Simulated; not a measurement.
# P: a trial structure relaxed, part 2 of 3

Aim: relax P from this start, black phosphorus type (Cmce, No. 64), and see where it ends.

DFT PBE, scalar-relativistic, plane waves, PAW.

**3. Rough relaxation on the coarse mesh**

The input, input.yaml:

```yaml
crystal:
  lattice:
    - [1.8996122595, -6.0259603398, 0.0]
    - [1.8996122595, 6.0259603398, 0.0]
    - [0.0, 0.0, 5.0273726264]
  atoms:
    - { symbol: P, position: [0.098, 0.902, 0.91] }
    - { symbol: P, position: [0.598, 0.402, 0.59] }
    - { symbol: P, position: [0.902, 0.098, 0.09] }
    - { symbol: P, position: [0.402, 0.598, 0.41] }
basis:
  ecutwfc: 420
kpoints:
  mp_grid: { grid: [6, 6, 4] }
hamiltonian:
  xc: pbe
scf:
  occupations: { method: gaussian, width: 0.1 }
  lower_state_search: "off"
output:
  forces: true
  stress: true
  eigenvalues: true
relax:
  adjacent_minimum: "off"
  f_tol: 0.04
  max_steps: 70
  cell: { stress_tol: 0.4 }
```

Log:

```text
Warning: RAYON_NUM_THREADS=1 ignored (pool sized by the plan → 1); use --threads N
Engine: dft, aarch64-unknown-linux-gnu
Pseudopotentials: kind: paw
Pseudopotential: P, paw, valence charge 5, recommended cutoff 420 eV (normal), P.paw
Functional definition: PBE
  parameter kappa = 0.804
  parameter beta = 0.06672455060314922
  exchange = pbe_x(kappa = kappa, mu = beta*pi^2/3)
  correlation = pbe_c(beta = beta)
Crystal: 4 atoms, lattice volume = 115.097 Å³
Basis set: ecut = 420 eV, 2287 PW (Γ), exchange–correlation on 90×90×72 points (8 copies of the dense FFT grid, shifted against one another)
Bands: 14, of which v1, the nominal top of the filled ones, is band 10 counted from 1 (9 counted from 0)
Symmetry: 8 space group operations
Space group: Cmce (ITA 64), of the structure as read, at distance tolerance 4.9e-5 Å
k-points: 39 of 144
Non-local potential: P, projectors of the file, l = 0: 2, l = 1: 2, l = 2: 2
PAW form: soft (Blöchl's): semilocal exchange-correlation on the pseudo side does not see the compensation charge
PAW one-centre angular grid: P, 110 points (default); XC on 64 Gauss nodes
Initial density: superposition of atomic densities (neutral atoms: chi_scale 0, normalization atom), corrected by the library's trained network
Initial wavefunctions: pseudopotential atomic-orbital guess
Functional: x = pbe(κ = 0.804, μ = 0.2195149727645171), c = pbe(β = 0.06672455060314922)
SCF iter   1: F=—  HF=-3021.052694 eV  |F-HF|=—  |Δ(HF+E_count)|=         —  Δρ=2.00e-3  dr2=7.21e-3  ethr=1.77e-3  ⟨swp⟩=6.7  Hψ=3670  notcnv=0
preconditioner: auto → none  [insulator: Δε(μ)=0.791 eV  Ē_g=7.345 eV  σ=0.100 eV  W_gap=1.00  n_scr=12 (ndim 8)  ℏωp=15.5 eV  f_vac=0.000  D(μ)=0.00/eV (n_scr^D=0)  ε∞_Penn≈5.4]
SCF iter   2: F=—  HF=-3021.050393 eV  |F-HF|=—  |Δ(HF+E_count)|=   2.30e-3  Δρ=6.76e-4  dr2=7.14e-4  ethr=3.60e-5  ⟨swp⟩=2.4  Hψ=1249  notcnv=0
SCF iter   3: F=—  HF=-3021.050423 eV  |F-HF|=—  |Δ(HF+E_count)|=   2.97e-5  Δρ=4.00e-4  dr2=1.07e-4  ethr=3.57e-6  ⟨swp⟩=2.1  Hψ=834  notcnv=0
SCF iter   4: F=—  HF=-3021.050499 eV  |F-HF|=—  |Δ(HF+E_count)|=   7.56e-5  Δρ=1.51e-4  dr2=1.95e-5  ethr=5.36e-7  ⟨swp⟩=2.2  Hψ=872  notcnv=0
SCF iter   5: F=—  HF=-3021.050501 eV  |F-HF|=—  |Δ(HF+E_count)|=   2.25e-6  Δρ=3.15e-5  dr2=6.88e-7  ethr=9.75e-8  ⟨swp⟩=2.7  Hψ=920  notcnv=0
SCF iter   6: F=-3021.050502 eV  HF=-3021.050502 eV  |F-HF|=6.49e-9  |Δ(HF+E_count)|=   1.46e-6  Δρ=3.67e-6  dr2=3.07e-8  ethr=5.00e-10  ⟨swp⟩=8.4  Hψ=3342  notcnv=0
SCF 1 converged in 6 iterations: F = -3021.050502 eV  dr2 = 3.07e-8
relax step   1: F+E_penalty+E_count = -3021.05050249 eV  Δ(F+E_penalty+E_count) = +0.000e0 eV  max|allowed force component| = 1.344e0 eV/Å  Δτ_max = 0.0000 Å  P = -11.547 GPa  Ω = 115.097 Å³  (6 SCF iters, dr2 threshold 1.00e-7 eV, accepted)
Crystal: 4 atoms, lattice volume = 105.028 Å³
Basis set: ecut = 420 eV, 2057 PW (Γ), exchange–correlation on 90×90×72 points (8 copies of the dense FFT grid, shifted against one another)
Initial density: handed on by an earlier stage of this run
Initial wavefunctions: those handed on with the density
iter 1 solved again at ethr=2.45e-4 eV; its pass at ethr=3.10e-3 eV (dr2=4.91e-2 eV) is discarded
SCF iter   1: F=—  HF=-3022.150070 eV  |F-HF|=—  |Δ(HF+E_count)|=         —  Δρ=7.16e-3  dr2=4.89e-2  ethr=2.45e-4  ⟨swp⟩=1.4  Hψ=4690  notcnv=0
preconditioner: auto → none  [insulator: Δε(μ)=0.899 eV  Ē_g=8.021 eV  σ=0.100 eV  W_gap=1.00  n_scr=12 (ndim 8)  ℏωp=16.2 eV  f_vac=0.000  D(μ)=0.00/eV (n_scr^D=0)  ε∞_Penn≈5.1]
SCF iter   2: F=—  HF=-3022.139542 eV  |F-HF|=—  |Δ(HF+E_count)|=   1.05e-2  Δρ=3.06e-3  dr2=7.23e-3  ethr=2.45e-4  ⟨swp⟩=2.1  Hψ=915  notcnv=0
SCF iter   3: F=—  HF=-3022.139466 eV  |F-HF|=—  |Δ(HF+E_count)|=   7.56e-5  Δρ=6.71e-4  dr2=1.05e-3  ethr=3.61e-5  ⟨swp⟩=2.2  Hψ=843  notcnv=0
SCF iter   4: F=—  HF=-3022.139254 eV  |F-HF|=—  |Δ(HF+E_count)|=   2.12e-4  Δρ=2.92e-4  dr2=6.47e-5  ethr=5.25e-6  ⟨swp⟩=2.0  Hψ=824  notcnv=0
SCF iter   5: F=—  HF=-3022.139239 eV  |F-HF|=—  |Δ(HF+E_count)|=   1.51e-5  Δρ=5.48e-5  dr2=1.58e-6  ethr=3.23e-7  ⟨swp⟩=2.8  Hψ=1039  notcnv=0
SCF iter   6: F=-3022.139240 eV  HF=-3022.139240 eV  |F-HF|=4.23e-8  |Δ(HF+E_count)|=   1.17e-6  Δρ=8.08e-6  dr2=3.42e-8  ethr=2.00e-9  ⟨swp⟩=8.5  Hψ=3110  notcnv=0
SCF 2 converged in 6 iterations: F = -3022.139240 eV  dr2 = 3.42e-8
relax step   2: F+E_penalty+E_count = -3022.13924008 eV  Δ(F+E_penalty+E_count) = -1.089e0 eV  max|allowed force component| = 5.802e-1 eV/Å  Δτ_max = 0.0868 Å  P = -7.584 GPa  Ω = 105.028 Å³  energy of the carried Pulay correction = +7.321e-4 eV  (6 SCF iters, dr2 threshold 4.00e-7 eV, accepted)
Crystal: 4 atoms, lattice volume = 96.833 Å³
Basis set: ecut = 420 eV, 1875 PW (Γ), exchange–correlation on 90×90×72 points (8 copies of the dense FFT grid, shifted against one another)
iter 1 solved again at ethr=1.50e-4 eV; its pass at ethr=3.10e-3 eV (dr2=3.00e-2 eV) is discarded
SCF iter   1: F=—  HF=-3022.581082 eV  |F-HF|=—  |Δ(HF+E_count)|=         —  Δρ=5.21e-3  dr2=3.05e-2  ethr=1.50e-4  ⟨swp⟩=1.9  Hψ=4770  notcnv=0
preconditioner: auto → none  [insulator: Δε(μ)=0.816 eV  Ē_g=8.556 eV  σ=0.100 eV  W_gap=1.00  n_scr=12 (ndim 8)  ℏωp=16.9 eV  f_vac=0.000  D(μ)=0.00/eV (n_scr^D=0)  ε∞_Penn≈4.9]
SCF iter   2: F=—  HF=-3022.573140 eV  |F-HF|=—  |Δ(HF+E_count)|=   7.94e-3  Δρ=2.18e-3  dr2=3.93e-3  ethr=1.50e-4  ⟨swp⟩=2.6  Hψ=932  notcnv=0
SCF iter   3: F=—  HF=-3022.572921 eV  |F-HF|=—  |Δ(HF+E_count)|=   2.20e-4  Δρ=6.27e-4  dr2=7.33e-4  ethr=1.96e-5  ⟨swp⟩=2.4  Hψ=886  notcnv=0
SCF iter   4: F=—  HF=-3022.572784 eV  |F-HF|=—  |Δ(HF+E_count)|=   1.37e-4  Δρ=2.09e-4  dr2=4.83e-5  ethr=3.66e-6  ⟨swp⟩=2.1  Hψ=832  notcnv=0
SCF iter   5: F=—  HF=-3022.572759 eV  |F-HF|=—  |Δ(HF+E_count)|=   2.47e-5  Δρ=5.89e-5  dr2=1.66e-6  ethr=2.41e-7  ⟨swp⟩=2.7  Hψ=1019  notcnv=0
SCF iter   6: F=-3022.572761 eV  HF=-3022.572760 eV  |F-HF|=8.04e-8  |Δ(HF+E_count)|=   1.64e-6  Δρ=1.07e-5  dr2=5.56e-8  ethr=2.00e-9  ⟨swp⟩=8.6  Hψ=3216  notcnv=0
SCF 3 converged in 6 iterations: F = -3022.572761 eV  dr2 = 5.56e-8
relax step   3: F+E_penalty+E_count = -3022.57276050 eV  Δ(F+E_penalty+E_count) = -4.335e-1 eV  max|allowed force component| = 1.089e-1 eV/Å  Δτ_max = 0.0404 Å  P = -2.769 GPa  Ω = 96.833 Å³  energy of the carried Pulay correction = +1.379e-3 eV  (6 SCF iters, dr2 threshold 4.00e-7 eV, accepted)
Crystal: 4 atoms, lattice volume = 89.590 Å³
Basis set: ecut = 420 eV, 1769 PW (Γ), exchange–correlation on 90×90×72 points (8 copies of the dense FFT grid, shifted against one another)
iter 1 solved again at ethr=2.06e-4 eV; its pass at ethr=3.10e-3 eV (dr2=4.11e-2 eV) is discarded
SCF iter   1: F=—  HF=-3022.668637 eV  |F-HF|=—  |Δ(HF+E_count)|=         —  Δρ=6.11e-3  dr2=4.30e-2  ethr=2.06e-4  ⟨swp⟩=1.9  Hψ=4725  notcnv=0
preconditioner: auto → none  [insulator: Δε(μ)=0.266 eV  Ē_g=8.854 eV  σ=0.100 eV  W_gap=0.94  n_scr=12 (ndim 8)  ℏωp=17.5 eV  f_vac=0.000  D(μ)=0.03/eV (n_scr^D=0)  ε∞_Penn≈4.9]
SCF iter   2: F=—  HF=-3022.654622 eV  |F-HF|=—  |Δ(HF+E_count)|=   1.40e-2  Δρ=2.36e-3  dr2=4.04e-3  ethr=2.06e-4  ⟨swp⟩=2.4  Hψ=895  notcnv=0
SCF iter   3: F=—  HF=-3022.654202 eV  |F-HF|=—  |Δ(HF+E_count)|=   4.20e-4  Δρ=8.07e-4  dr2=8.24e-4  ethr=2.02e-5  ⟨swp⟩=2.6  Hψ=979  notcnv=0
SCF iter   4: F=—  HF=-3022.654105 eV  |F-HF|=—  |Δ(HF+E_count)|=   9.68e-5  Δρ=2.92e-4  dr2=1.37e-4  ethr=4.12e-6  ⟨swp⟩=2.1  Hψ=839  notcnv=0
SCF iter   5: F=—  HF=-3022.654066 eV  |F-HF|=—  |Δ(HF+E_count)|=   3.98e-5  Δρ=8.03e-5  dr2=3.70e-6  ethr=6.85e-7  ⟨swp⟩=2.1  Hψ=853  notcnv=0
SCF iter   6: F=-3022.654068 eV  HF=-3022.654068 eV  |F-HF|=1.94e-8  |Δ(HF+E_count)|=   2.28e-6  Δρ=1.20e-5  dr2=1.46e-7  ethr=2.00e-9  ⟨swp⟩=9.5  Hψ=3520  notcnv=0
SCF 4 converged in 6 iterations: F = -3022.654068 eV  dr2 = 1.46e-7
relax step   4: F+E_penalty+E_count = -3022.65406794 eV  Δ(F+E_penalty+E_count) = -8.131e-2 eV  max|allowed force component| = 1.180e-1 eV/Å  Δτ_max = 0.0326 Å  P = +0.842 GPa  Ω = 89.590 Å³  energy of the carried Pulay correction = +1.995e-3 eV  (6 SCF iters, dr2 threshold 4.00e-7 eV, accepted)
Crystal: 4 atoms, lattice volume = 87.874 Å³
Basis set: ecut = 420 eV, 1733 PW (Γ), exchange–correlation on 90×90×72 points (8 copies of the dense FFT grid, shifted against one another)
iter 1 solved again at ethr=1.96e-5 eV; its pass at ethr=3.10e-3 eV (dr2=3.92e-3 eV) is discarded
SCF iter   1: F=—  HF=-3022.674159 eV  |F-HF|=—  |Δ(HF+E_count)|=         —  Δρ=2.42e-3  dr2=3.62e-3  ethr=1.96e-5  ⟨swp⟩=2.6  Hψ=4702  notcnv=0
preconditioner: auto → none  [insulator: Δε(μ)=0.218 eV  Ē_g=8.792 eV  σ=0.100 eV  W_gap=0.88  n_scr=12 (ndim 8)  ℏωp=17.7 eV  f_vac=0.000  D(μ)=0.05/eV (n_scr^D=0)  ε∞_Penn≈5.1]
SCF iter   2: F=—  HF=-3022.673837 eV  |F-HF|=—  |Δ(HF+E_count)|=   3.22e-4  Δρ=1.11e-3  dr2=6.17e-4  ethr=1.81e-5  ⟨swp⟩=2.4  Hψ=838  notcnv=0
SCF iter   3: F=—  HF=-3022.673965 eV  |F-HF|=—  |Δ(HF+E_count)|=   1.28e-4  Δρ=4.24e-4  dr2=2.37e-4  ethr=3.08e-6  ⟨swp⟩=2.0  Hψ=820  notcnv=0
SCF iter   4: F=—  HF=-3022.673906 eV  |F-HF|=—  |Δ(HF+E_count)|=   5.94e-5  Δρ=1.03e-4  dr2=8.33e-6  ethr=1.18e-6  ⟨swp⟩=2.0  Hψ=812  notcnv=0
iter 5 did not close the SCF: its close was put off for the readings that it lacked (scf_convergence_deferred on its scf_iter line)
SCF iter   5: F=-3022.673907 eV  HF=-3022.673907 eV  |F-HF|=7.26e-9  |Δ(HF+E_count)|=   1.47e-6  Δρ=1.93e-5  dr2=3.08e-7  ethr=4.16e-8  ⟨swp⟩=2.9  Hψ=1072  notcnv=0
SCF iter   6: F=-3022.673907 eV  HF=-3022.673907 eV  |F-HF|=4.98e-9  |Δ(HF+E_count)|=   7.97e-8  Δρ=2.65e-6  dr2=3.51e-9  ethr=1.54e-9  ⟨swp⟩=4.8  Hψ=3081  notcnv=0
SCF 5 converged in 6 iterations: F = -3022.673907 eV  dr2 = 3.51e-9
relax step   5: F+E_penalty+E_count = -3022.67390738 eV  Δ(F+E_penalty+E_count) = -1.984e-2 eV  max|allowed force component| = 8.089e-2 eV/Å  Δτ_max = 0.0289 Å  P = -0.000 GPa  Ω = 87.874 Å³  energy of the carried Pulay correction = +2.147e-3 eV  (6 SCF iters, dr2 threshold 4.00e-7 eV, accepted)
Crystal: 4 atoms, lattice volume = 86.288 Å³
Basis set: ecut = 420 eV, 1717 PW (Γ), exchange–correlation on 90×90×72 points (8 copies of the dense FFT grid, shifted against one another)
iter 1 solved again at ethr=6.53e-6 eV; its pass at ethr=3.10e-3 eV (dr2=1.31e-3 eV) is discarded
SCF iter   1: F=—  HF=-3022.680044 eV  |F-HF|=—  |Δ(HF+E_count)|=         —  Δρ=1.53e-3  dr2=1.26e-3  ethr=6.53e-6  ⟨swp⟩=3.2  Hψ=4736  notcnv=0
preconditioner: auto → none  [insulator: Δε(μ)=0.193 eV  Ē_g=8.793 eV  σ=0.100 eV  W_gap=0.83  n_scr=12 (ndim 8)  ℏωp=17.9 eV  f_vac=0.000  D(μ)=0.06/eV (n_scr^D=0)  ε∞_Penn≈5.1]
SCF iter   2: F=—  HF=-3022.679958 eV  |F-HF|=—  |Δ(HF+E_count)|=   8.64e-5  Δρ=7.18e-4  dr2=2.29e-4  ethr=6.29e-6  ⟨swp⟩=2.0  Hψ=864  notcnv=0
SCF iter   3: F=—  HF=-3022.679970 eV  |F-HF|=—  |Δ(HF+E_count)|=   1.22e-5  Δρ=1.17e-4  dr2=1.34e-5  ethr=1.14e-6  ⟨swp⟩=2.1  Hψ=934  notcnv=0
SCF iter   4: F=—  HF=-3022.679971 eV  |F-HF|=—  |Δ(HF+E_count)|=   3.10e-7  Δρ=3.47e-5  dr2=3.60e-6  ethr=6.71e-8  ⟨swp⟩=2.4  Hψ=935  notcnv=0
iter 5 did not close the SCF: its close was put off for the readings that it lacked (scf_convergence_deferred on its scf_iter line)
SCF iter   5: F=-3022.679970 eV  HF=-3022.679970 eV  |F-HF|=3.75e-10  |Δ(HF+E_count)|=   7.61e-7  Δρ=9.99e-6  dr2=8.35e-8  ethr=1.80e-8  ⟨swp⟩=2.0  Hψ=820  notcnv=0
SCF iter   6: F=-3022.679970 eV  HF=-3022.679970 eV  |F-HF|=3.22e-9  |Δ(HF+E_count)|=   1.33e-8  Δρ=2.38e-6  dr2=3.62e-9  ethr=4.17e-10  ⟨swp⟩=3.4  Hψ=2948  notcnv=0
SCF 6 converged in 6 iterations: F = -3022.679970 eV  dr2 = 3.62e-9
relax step   6: F+E_penalty+E_count = -3022.67996977 eV  Δ(F+E_penalty+E_count) = -6.062e-3 eV  max|allowed force component| = 3.918e-2 eV/Å  Δτ_max = 0.0166 Å  P = -0.071 GPa  Ω = 86.288 Å³  energy of the carried Pulay correction = +2.290e-3 eV  (6 SCF iters, dr2 threshold 4.00e-7 eV, accepted)
Basis set: ecut = 420 eV, 1717 PW (Γ), exchange–correlation on 80×80×64 points (8 copies of the dense FFT grid, shifted against one another)
Initial wavefunctions: pseudopotential atomic-orbital guess (no wavefunctions were taken with the density)
iter 1 solved again at ethr=9.27e-7 eV; its pass at ethr=3.10e-3 eV (dr2=1.85e-4 eV) is discarded
SCF iter   1: F=—  HF=-3022.678967 eV  |F-HF|=—  |Δ(HF+E_count)|=         —  Δρ=8.32e-5  dr2=5.09e-7  ethr=9.27e-7  ⟨swp⟩=3.8  Hψ=5788  notcnv=0
eigensolver tolerance schedule: the retry pair's looser diagonalisation over-reported the residual by 363.32 of it (diagonalisation noise at 0.12 of the residual, at the tolerance the schedule requests for it); recorded, not acted on — ethr = c·dr2/N_el stays at c = 1.0e-1
preconditioner: auto → none  [insulator: Δε(μ)=0.195 eV  Ē_g=8.795 eV  σ=0.100 eV  W_gap=0.83  n_scr=12 (ndim 8)  ℏωp=17.9 eV  f_vac=0.000  D(μ)=0.06/eV (n_scr^D=0)  ε∞_Penn≈5.1]
SCF iter   2: F=—  HF=-3022.678976 eV  |F-HF|=—  |Δ(HF+E_count)|=   8.57e-6  Δρ=4.21e-5  dr2=1.29e-7  ethr=2.54e-9  ⟨swp⟩=3.2  Hψ=1117  notcnv=0
SCF iter   3: F=—  HF=-3022.678978 eV  |F-HF|=—  |Δ(HF+E_count)|=   1.70e-6  Δρ=1.53e-6  dr2=4.93e-9  ethr=6.44e-10  ⟨swp⟩=2.0  Hψ=944  notcnv=0
iter 4 did not close the SCF: its close was put off for the readings that it lacked (scf_convergence_deferred on its scf_iter line)
SCF iter   4: F=-3022.678978 eV  HF=-3022.678978 eV  |F-HF|=2.05e-10  |Δ(HF+E_count)|=   1.03e-9  Δρ=5.13e-7  dr2=4.00e-10  ethr=2.47e-11  ⟨swp⟩=2.9  Hψ=971  notcnv=0
iter 5 did not close the SCF: its close was put off for the readings that it lacked (scf_convergence_deferred on its scf_iter line)
SCF iter   5: F=-3022.678978 eV  HF=-3022.678978 eV  |F-HF|=2.36e-11  |Δ(HF+E_count)|=  5.91e-12  Δρ=1.83e-7  dr2=9.15e-12  ethr=2.00e-12  ⟨swp⟩=2.2  Hψ=869  notcnv=0
SCF iter   6: F=-3022.678978 eV  HF=-3022.678978 eV  |F-HF|=2.73e-12  |Δ(HF+E_count)|=  2.27e-11  Δρ=5.03e-8  dr2=8.52e-13  ethr=1.00e-12  ⟨swp⟩=3.5  Hψ=2205  notcnv=0
SCF 7 converged in 6 iterations: F = -3022.678978 eV  dr2 = 8.52e-13
relax step   7: F+E_penalty+E_count = -3022.67897764 eV  Δ(F+E_penalty+E_count) = +9.921e-4 eV  max|allowed force component| = 3.929e-2 eV/Å  Δτ_max = 0.0000 Å  P = -0.078 GPa  Ω = 86.288 Å³  stress off target by 2.19e-1 GPa  SCF on the basis re-selected at this cell (its energy is not comparable with the rows above)  (6 SCF iters)
basis re-selected at this cell: Δ(F+E_penalty+E_count) = +9.921e-4 eV, ΔP = -0.007 GPa vs the last step (what re-selecting the basis moved, of the pressure what is left beyond the Pulay correction that the steps carried, after the strain that the cell walked since its last selection, with what the two solves' SCF thresholds leave and, on support functions, any second-order correction that the steps lacked; it is no measure of the basis error at this ecutwfc). The dense FFT grid was sized anew with the basis: this SCF ran on 40×40×32 points, the steps before it on 45×45×36, so part of this shift can come from that change (see relax.cell in the input reference). This SCF's stress stands 2.19e-1 GPa from its target on what of the cell is left free (relax.cell.stress_tol is 4.00e-1 GPa) and its largest allowed force component is 3.93e-2 eV/Å (relax.f_tol is 4.00e-2 eV/Å): within both
SCF converged after 6 iterations
Free energy (F): -3022.678978 eV
Harris-Foulkes:  -3022.678978 eV  (|F-HF|=2.73e-12)
Internal energy: -3022.678676 eV  (E = F + TS)
E sigma→0 (E₀):  -3022.678827 eV
Entropy (-TS):   -0.000302 eV (-0.076 meV/atom)
Fermi energy:    6.219092 eV
--- Per-component energies (eV) ---
  E_band       = -9.504720
  E_kinetic    = 278.441358
  E_local      = -377.458781  (includes V_loc(G=0)·N_el)
  E_nonlocal   = 135.490415
  E_hartree    = 112.452876
  E_xc         = -244.295281
  E_vxc        = -240.800432  (∫ρ·V_xc dr)
  E_paw        = -2277.274703  (= ΣΔE_a)
  E_vpaw       = -30.083043  (= ΣTr[D̂ρ^β])
  E_aug_tail   = 0.000013  (compensation charges beyond the density's cutoff)
  E_ewald      = -650.034572
  E_smearing   = -0.000302  (= −TS)
  E_closure    = 0.000000  (closes the sum)
  Σ components = -3022.678978   (vs F -3022.678978, Δ=0.00e0)
--- Forces (eV/Å), atoms counted from 1 ---
  atom   1  P      0.00000000     0.02128820     0.03928985
  atom   2  P      0.00000000     0.02128820    -0.03928985
  atom   3  P     -0.00000000    -0.02128820    -0.03928985
  atom   4  P     -0.00000000    -0.02128820     0.03928985
  max |Σ_I F_I| component: 2.08e-17 eV/Å
--- Stress (GPa, compression-positive) ---
        0.098111       0.000000       0.000000
        0.000000      -0.219384       0.000000
        0.000000       0.000000      -0.112176
  P = ⅓ Tr σ = -0.0778 GPa (-0.778 kbar)
--- Band table (eV; the first three rows and the last of 39) ---
  k-point 0: bands = ["-9.3227", "-6.7020", "-3.4838", "-0.2890", "1.1536", "1.4268", "2.3294", "3.5635", "3.8247", "5.1728", "6.8705", "7.3243", "8.1889", "8.9919"]
  k-point 1: bands = ["-9.0174", "-7.1696", "-3.3846", "-1.1413", "1.1324", "2.5343", "2.5538", "3.6407", "3.7093", "4.8297", "7.5475", "7.6818", "8.5328", "8.8106"]
  k-point 2: bands = ["-8.1831", "-8.1831", "-2.5754", "-2.5754", "2.0829", "2.0829", "3.1104", "3.1104", "4.5824", "4.5824", "7.6780", "7.6780", "9.1454", "9.1454"]
  k-point 38: bands = ["-8.1428", "-8.1428", "-2.9331", "-2.9331", "3.0935", "3.0935", "3.3630", "3.3630", "4.3108", "4.3108", "7.6666", "7.6666", "8.7188", "8.7188"]
--- Relaxed structure (6 steps of the walk, 6 accepted, 1 SCFs on fresh bases) ---
  F+E_penalty+E_count = -3022.67897764 eV   max|allowed force component| = 3.929e-2 eV/Å   (the final SCF, on the basis selected at the relaxed cell)
  cell:  # Å, volume = 86.2880 Å³
    - [1.6566988293312923, -5.673804805701443, 0.0]
    - [1.6566988293312923, 5.673804805701443, 0.0]
    - [0.0, 0.0, 4.589893105176162]
  atoms:
    - { symbol: P, position: [0.09328905866819492, 0.9067109413318051, 0.9123429351971358] }
    - { symbol: P, position: [0.5932890586681949, 0.40671094133180513, 0.5876570648028642] }
    - { symbol: P, position: [0.9067109413318051, 0.09328905866819492, 0.08765706480286434] }
    - { symbol: P, position: [0.40671094133180513, 0.5932890586681949, 0.41234293519713566] }
```

Wall time 28 s (1 thread of an Arm CPU, shared host); peak memory 0.39 GiB.

Step by step:

| step | energy from step 1 (eV/cell) | largest force component (eV/Å) | pressure (GPa) | volume (Å³) |
| --- | --- | --- | --- | --- |
| 1 | 0.0000 | 1.3437 | -11.55 | 115.10 |
| 2 | -1.0887 | 0.5802 | -7.58 | 105.03 |
| 3 | -1.5223 | 0.1089 | -2.77 | 96.83 |
| 4 | -1.6036 | 0.1180 | 0.84 | 89.59 |
| 5 | -1.6234 | 0.0809 | 0.00 | 87.87 |
| 6 | -1.6295 | 0.0392 | -0.07 | 86.29 |
| 7 | -1.6285 | 0.0393 | -0.08 | 86.29 |

Step 1 is the start. Step 7 repeats the geometry before it on a plane-wave basis chosen anew for that cell, so its energy need not be comparable with the rows above.

Lengths and angles in the start's conventional setting:

|  | before | after | change |
| --- | --- | --- | --- |
| a (Å) | 3.799 | 3.313 | -12.8 % |
| b (Å) | 12.052 | 11.348 | -5.8 % |
| c (Å) | 5.027 | 4.590 | -8.7 % |
| volume (Å³/atom) | 28.77 | 21.57 | -25.0 % |
| shortest distance (Å) | 2.489 | 2.228 | -10.5 % |
| space group (0.01 Å) | Cmce | Cmce | same |

The run keeps the 8 symmetry operations of the start, so it could not have lowered the symmetry.

(Part 2 of 3 ends here.)
